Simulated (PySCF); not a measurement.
# B2H5NO: spin-spin couplings at several levels of theory, part 3 of 3

PySCF 2.14.0. Atoms count from 0.

**10. Indirect couplings: B3LYP/pcJ-0**

What the job is given:

```
{"job": {"kind": "j", "xc": "B3LYP", "basis": "pcJ-0"}, "charge": 0, "multiplicity": 1}
B     -1.771294     0.503793     0.348078
O     -0.667106    -0.269775     0.299680
B      0.581165     0.095804    -0.187730
N      1.620770    -0.821402    -0.074962
H     -1.743157     1.644931    -0.066617
H     -2.777963     0.020415     0.817214
H      0.759606     1.179946    -0.694891
H      2.557484    -0.630822    -0.399400
H      1.494722    -1.730995     0.351657
```

Method: B3LYP/pcJ-0 indirect spin-spin coupling, non-relativistic, gas phase.

Log:

```text
coarse grid: 7424 points
cycle   1  E = -182.4239109324  dE =  9.884e-02  |g| = 7.179e-01  |ddm| = 2.870e+00
cycle   2  E = -182.2195789950  dE =  2.043e-01  |g| = 1.245e+00  |ddm| = 1.786e+00
cycle   3  E = -182.5210403624  dE = -3.015e-01  |g| = 9.782e-02  |ddm| = 1.274e+00
cycle   4  E = -182.5223163554  dE = -1.276e-03  |g| = 6.287e-02  |ddm| = 1.134e-01
cycle   5  E = -182.5230842064  dE = -7.679e-04  |g| = 9.621e-03  |ddm| = 4.967e-02
cycle   6  E = -182.5231111671  dE = -2.696e-05  |g| = 1.359e-03  |ddm| = 1.240e-02
cycle   7  E = -182.5231117225  dE = -5.554e-07  |g| = 1.310e-04  |ddm| = 2.197e-03
final grid: 71480 points
cycle   8  E = -182.5048481325  dE = -4.718e-05  |g| = 4.435e-03  |ddm| = 9.834e-03
cycle   9  E = -182.5048452815  dE =  2.851e-06  |g| = 5.301e-03  |ddm| = 6.595e-03
cycle  10  E = -182.5048504600  dE = -5.179e-06  |g| = 8.549e-04  |ddm| = 4.552e-03
cycle  11  E = -182.5048505928  dE = -1.328e-07  |g| = 2.398e-04  |ddm| = 7.302e-04
cycle  12  E = -182.5048506034  dE = -1.057e-08  |g| = 4.763e-05  |ddm| = 1.907e-04
cycle  13  E = -182.5048506040  dE = -5.633e-10  |g| = 4.852e-06  |ddm| = 5.927e-05
converged SCF energy = -182.5048506040

Indirect spin-spin couplings (Hz)
  i      j    bonds     total        FC       PSO       DSO        SD
  0 B    1 O    1      4.059    -3.446     7.716    -0.091    -0.120
  0 B    2 B    2     -0.362    -0.058    -0.112    -0.187    -0.004
  0 B    3 N    3     -2.186    -1.992    -0.139     0.058    -0.114
  0 B    4 H    1    133.962   134.211    -1.195     0.714     0.232
  0 B    5 H    1    140.588   140.778    -1.116     0.685     0.241
  0 B    6 H    3      2.524     2.787    -0.100    -0.146    -0.018
  0 B    8 H    4     -0.402    -0.179     0.278    -0.508     0.007
  1 O    2 B    1     -3.024    -6.730     3.930    -0.137    -0.086
  1 O    3 N    2      4.472     4.881    -0.519    -0.004     0.113
  1 O    4 H    2      1.772     0.416     1.233     0.156    -0.033
  1 O    5 H    2    -13.014   -14.099     0.982     0.120    -0.018
  1 O    6 H    2     -1.837    -2.566     0.595     0.130     0.004
  1 O    7 H    3     -7.751    -8.154     0.058     0.329     0.017
  1 O    8 H    3     -1.785    -2.262     0.432    -0.001     0.046
  2 B    3 N    1    -25.574   -28.210     3.151    -0.093    -0.422
  2 B    4 H    3      4.137     4.246    -0.096    -0.022     0.009
  2 B    5 H    3      7.869     8.178     0.292    -0.617     0.016
  2 B    6 H    1    149.364   149.030    -0.945     1.118     0.161
  2 B    7 H    2      3.915     5.506    -0.598    -0.860    -0.132
  2 B    8 H    2     -3.219    -1.642    -0.557    -0.860    -0.160
  3 N    4 H    4      0.202     0.174    -0.078     0.106     0.000
  3 N    5 H    4      0.213     0.139    -0.049     0.114     0.008
  3 N    6 H    2     -8.779    -9.250     0.359     0.101     0.010
  3 N    7 H    1    -72.296   -69.488    -2.404    -0.305    -0.099
  3 N    8 H    1    -70.654   -67.933    -2.313    -0.321    -0.087
  4 H    5 H    2     19.356    19.846     1.140    -1.815     0.186
  4 H    7 H    5     -0.389     0.124     0.565    -1.067    -0.011
  4 H    8 H    5     -0.498     0.108     0.672    -1.287     0.009
  5 H    6 H    4     -1.020    -0.419     0.729    -1.324    -0.006
  5 H    7 H    5     -0.466     0.149     0.704    -1.339     0.021
  5 H    8 H    5     -0.336     0.078     0.336    -0.741    -0.009
  6 H    7 H    3      2.870     3.433     0.067    -0.659     0.028
  6 H    8 H    3     10.040    11.487     1.571    -3.072     0.054
  7 H    8 H    2     -1.901    -0.752     3.629    -5.280     0.502
```

Run time: 5.9 s. Hardware: 1 thread of Arm Neoverse V1, shared host; peak memory 0.45 GiB.

Key values: J(B2,H6) 149.4 Hz, J(B0,H4) 137.3 Hz, J(N3,H7) -71.5 Hz (means over like pairs).

**11. Indirect couplings: B3LYP/pcJ-2**

The job, as its differences from that of step 10:

```diff
@@ -1,2 +1,2 @@
-{"job": {"kind": "j", "xc": "B3LYP", "basis": "pcJ-0"}, "charge": 0, "multiplicity": 1}
+{"job": {"kind": "j", "xc": "B3LYP", "basis": "pcJ-2"}, "charge": 0, "multiplicity": 1}
 B     -1.771294     0.503793     0.348078
```

Level: B3LYP/pcJ-2 indirect spin-spin coupling, non-relativistic, gas phase.

Log:

```text
coarse grid: 7424 points
cycle   1  E = -182.7943567990  dE =  2.862e-01  |g| = 7.655e-01  |ddm| = 1.815e+00
cycle   2  E = -182.5565467499  dE =  2.378e-01  |g| = 1.356e+00  |ddm| = 1.137e+00
cycle   3  E = -182.8977760999  dE = -3.412e-01  |g| = 1.169e-01  |ddm| = 8.365e-01
cycle   4  E = -182.8996627451  dE = -1.887e-03  |g| = 6.784e-02  |ddm| = 7.280e-02
cycle   5  E = -182.9004932133  dE = -8.305e-04  |g| = 1.471e-02  |ddm| = 3.111e-02
cycle   6  E = -182.9005455079  dE = -5.229e-05  |g| = 2.188e-03  |ddm| = 9.639e-03
cycle   7  E = -182.9005467567  dE = -1.249e-06  |g| = 2.059e-04  |ddm| = 1.791e-03
final grid: 71480 points
cycle   8  E = -182.9021551317  dE = -1.337e-04  |g| = 5.977e-03  |ddm| = 4.130e-02
cycle   9  E = -182.9021466143  dE =  8.517e-06  |g| = 8.699e-03  |ddm| = 5.675e-03
cycle  10  E = -182.9021611722  dE = -1.456e-05  |g| = 5.192e-04  |ddm| = 3.632e-03
cycle  11  E = -182.9021612230  dE = -5.079e-08  |g| = 1.692e-04  |ddm| = 3.113e-04
cycle  12  E = -182.9021612295  dE = -6.578e-09  |g| = 5.205e-05  |ddm| = 1.088e-04
cycle  13  E = -182.9021612299  dE = -4.046e-10  |g| = 1.847e-05  |ddm| = 2.938e-05
converged SCF energy = -182.9021612299

Indirect spin-spin couplings (Hz)
  i      j    bonds     total        FC       PSO       DSO        SD
  0 B    1 O    1     -7.532   -14.623     7.219    -0.067    -0.061
  0 B    2 B    2      2.035     2.212     0.020    -0.198     0.001
  0 B    3 N    3     -2.713    -2.502    -0.165     0.059    -0.105
  0 B    4 H    1    149.762   149.813    -1.240     0.618     0.571
  0 B    5 H    1    158.109   158.108    -1.165     0.583     0.583
  0 B    6 H    3      3.863     4.042     0.007    -0.160    -0.027
  0 B    7 H    4      0.874     0.858     0.614    -0.600     0.002
  1 O    2 B    1    -11.717   -15.488     3.987    -0.119    -0.097
  1 O    3 N    2      5.290     5.651    -0.473    -0.004     0.117
  1 O    4 H    2      0.376    -0.636     0.933     0.187    -0.108
  1 O    5 H    2    -17.005   -17.933     0.880     0.139    -0.092
  1 O    6 H    2     -3.898    -4.496     0.438     0.156     0.004
  1 O    7 H    3     -8.833    -9.062    -0.083     0.341    -0.029
  1 O    8 H    3     -1.602    -2.068     0.410    -0.001     0.057
  2 B    3 N    1    -35.969   -38.398     2.904    -0.085    -0.391
  2 B    4 H    3      6.004     6.105    -0.067    -0.033    -0.001
  2 B    5 H    3      9.001     9.002     0.626    -0.636     0.008
  2 B    6 H    1    161.766   161.522    -1.238     1.033     0.449
  2 B    7 H    2      5.844     6.977    -0.094    -0.921    -0.118
  2 B    8 H    2     -2.589    -1.455    -0.060    -0.923    -0.151
  3 N    6 H    2    -11.817   -12.139     0.238     0.111    -0.028
  3 N    7 H    1    -88.561   -85.167    -2.846    -0.201    -0.347
  3 N    8 H    1    -85.019   -81.701    -2.785    -0.219    -0.313
  4 H    5 H    2     25.769    25.556     1.955    -1.982     0.241
  5 H    6 H    4     -0.270    -0.233     1.329    -1.370     0.003
  6 H    7 H    3      3.010     3.168     0.583    -0.742     0.001
  6 H    8 H    3     12.397    12.552     3.008    -3.190     0.026
  7 H    8 H    2     -0.752    -2.307     6.915    -5.758     0.399
```

Wall time 53 s (1 thread of Arm Neoverse V1, shared host); peak memory 1.1 GiB.

In short: J(B2,H6) 161.8 Hz, J(B0,H4) 153.9 Hz, J(N3,H7) -86.8 Hz (means over like pairs).

**12. J couplings: B3LYP/aug-cc-pVTZ-J**

The job, as its differences from that of step 11:

```diff
@@ -1,2 +1,2 @@
-{"job": {"kind": "j", "xc": "B3LYP", "basis": "pcJ-2"}, "charge": 0, "multiplicity": 1}
+{"job": {"kind": "j", "xc": "B3LYP", "basis": "aug-cc-pVTZ-J"}, "charge": 0, "multiplicity": 1}
 B     -1.771294     0.503793     0.348078
```

Level: B3LYP/aug-cc-pVTZ-J indirect spin-spin coupling, non-relativistic, gas phase.

Log:

```text
coarse grid: 7424 points
cycle   1  E = -182.7911622425  dE =  2.874e-01  |g| = 7.582e-01  |ddm| = 4.797e+00
cycle   2  E = -182.5544264650  dE =  2.367e-01  |g| = 1.349e+00  |ddm| = 2.138e+00
cycle   3  E = -182.8930984066  dE = -3.387e-01  |g| = 1.149e-01  |ddm| = 1.437e+00
cycle   4  E = -182.8949105418  dE = -1.812e-03  |g| = 6.763e-02  |ddm| = 1.862e-01
cycle   5  E = -182.8957385885  dE = -8.280e-04  |g| = 1.444e-02  |ddm| = 6.545e-02
cycle   6  E = -182.8957891810  dE = -5.059e-05  |g| = 2.176e-03  |ddm| = 2.636e-02
cycle   7  E = -182.8957904195  dE = -1.238e-06  |g| = 2.059e-04  |ddm| = 5.040e-03
final grid: 71480 points
cycle   8  E = -182.8945285877  dE = -1.772e-04  |g| = 5.803e-03  |ddm| = 2.265e-01
cycle   9  E = -182.8945210897  dE =  7.498e-06  |g| = 8.145e-03  |ddm| = 1.425e-02
cycle  10  E = -182.8945338322  dE = -1.274e-05  |g| = 6.259e-04  |ddm| = 7.499e-03
cycle  11  E = -182.8945339078  dE = -7.563e-08  |g| = 1.519e-04  |ddm| = 1.059e-03
cycle  12  E = -182.8945339129  dE = -5.150e-09  |g| = 5.187e-05  |ddm| = 3.461e-04
cycle  13  E = -182.8945339134  dE = -4.149e-10  |g| = 1.552e-05  |ddm| = 6.368e-05
converged SCF energy = -182.8945339134

Indirect spin-spin couplings (Hz)
  i      j    bonds     total        FC       PSO       DSO        SD
  0 B    1 O    1     -7.822   -14.640     6.926    -0.069    -0.038
  0 B    2 B    2      2.048     2.230     0.014    -0.197     0.000
  0 B    3 N    3     -2.746    -2.552    -0.159     0.059    -0.092
  0 B    4 H    1    151.486   151.632    -1.221     0.622     0.453
  0 B    5 H    1    159.873   159.971    -1.150     0.587     0.465
  0 B    6 H    3      3.910     4.092     0.001    -0.158    -0.025
  0 B    7 H    4      0.878     0.874     0.599    -0.598     0.003
  1 O    2 B    1    -11.916   -15.569     3.843    -0.121    -0.070
  1 O    3 N    2      5.396     5.747    -0.450    -0.004     0.103
  1 O    4 H    2      0.383    -0.638     0.937     0.184    -0.100
  1 O    5 H    2    -17.268   -18.189     0.869     0.139    -0.087
  1 O    6 H    2     -3.931    -4.544     0.454     0.153     0.005
  1 O    7 H    3     -8.961    -9.193    -0.080     0.340    -0.028
  1 O    8 H    3     -1.654    -2.095     0.388    -0.000     0.054
  2 B    3 N    1    -36.552   -38.909     2.783    -0.085    -0.341
  2 B    4 H    3      6.113     6.213    -0.067    -0.032    -0.001
  2 B    5 H    3      9.117     9.135     0.607    -0.634     0.009
  2 B    6 H    1    163.749   163.587    -1.212     1.035     0.338
  2 B    7 H    2      5.971     7.086    -0.095    -0.917    -0.103
  2 B    8 H    2     -2.573    -1.454    -0.068    -0.917    -0.134
  3 N    6 H    2    -12.010   -12.330     0.237     0.111    -0.028
  3 N    7 H    1    -89.504   -86.286    -2.688    -0.210    -0.320
  3 N    8 H    1    -85.812   -82.664    -2.635    -0.228    -0.286
  4 H    5 H    2     25.970    25.885     1.844    -1.970     0.211
  5 H    6 H    4     -0.293    -0.223     1.293    -1.367     0.003
  6 H    7 H    3      2.997     3.157     0.573    -0.735     0.002
  6 H    8 H    3     12.427    12.653     2.925    -3.181     0.030
  7 H    8 H    2     -1.011    -2.388     6.696    -5.720     0.401
```

Wall time 42 s (1 thread of Arm Neoverse V1, shared host); peak memory 0.9 GiB.

This run: J(B2,H6) 163.7 Hz, J(B0,H4) 155.7 Hz, J(N3,H7) -87.7 Hz (means over like pairs).

**13. Run by run: spin-spin couplings**

Couplings (Hz), each a mean over the pairs like the one named, with basis size and wall time:

```tsv
run	B2–H6	B0–H4	N3–H7	B2–N3	H4–H5	O1–B2	N3–H6	functions	time
LDA/pcJ-1	125.5	119.0	-70.5	-27.8	17.8	-3.8	-10.2	158	9 s
PBE/pcJ-1	150.5	142.5	-79.7	-32.9	21.0	-6.4	-11.1	158	15 s
KT2/pcJ-1	160.0	150.3	-86.5	-27.5	28.1	-0.4	-13.6	158	16 s
PBE0/pcJ-1	151.7	144.3	-83.0	-34.9	21.1	-10.6	-10.1	158	18 s
B97-2/pcJ-1	153.8	148.0	-80.0	-37.0	21.0	-12.3	-10.0	158	17 s
CAM-B3LYP/pcJ-1	157.9	150.3	-86.3	-35.6	24.4	-11.8	-11.0	158	24 s
BHandHLYP/pcJ-1	167.0	160.0	-93.4	-39.4	25.7	-16.6	-10.7	158	19 s
B3LYP/pcJ-0	149.4	137.3	-71.5	-25.6	19.4	-3.0	-8.8	67	5.9 s
B3LYP/pcJ-2	161.8	153.9	-86.8	-36.0	25.8	-11.7	-11.8	324	53 s
B3LYP/aug-cc-pVTZ-J	163.7	155.7	-87.7	-36.6	26.0	-11.9	-12.0	284	42 s
```

**14. Summary of results**

The summary covers parts 1 to 3.

```
                                 quantity                    value
     rotational constants (main isotopes)    45.26, 4.39, 4.00 GHz
largest coupling of the table (LDA/pcJ-1)  1J(B,H) B2–H6, 125.5 Hz
  range of J(B2,H6), mean over like pairs        125.5 to 167.0 Hz
```

**Reading.** Single values in the summary come from the first sound run of each kind (LDA/pcJ-1), which need not be the best level. The start of the PBE0/def2-SVP relaxation was shaken at random by about 0.01 Å, so part of the energy gained, and of the first lengths quoted, undoes that. The optimisation took 32 steps and gained 0.308 eV; among the close pairs (by a distance rule), O1–B2 changed most, from 1.308 to 1.389 Å. No frequency check was run at this level, so the end point may be a saddle. In the run at LDA/pcJ-1, the largest coupling of the table is B2–H6, 125.5 Hz, of which the Fermi-contact term gives 125.2 Hz. Couplings across rotatable bonds belong to this one conformer; where others are populated, the observed values are averages. The coupling B2–H6, as a mean over pairs of its kind, runs from 125.5 Hz (LDA/pcJ-1) to 167.0 Hz (BHandHLYP/pcJ-1).
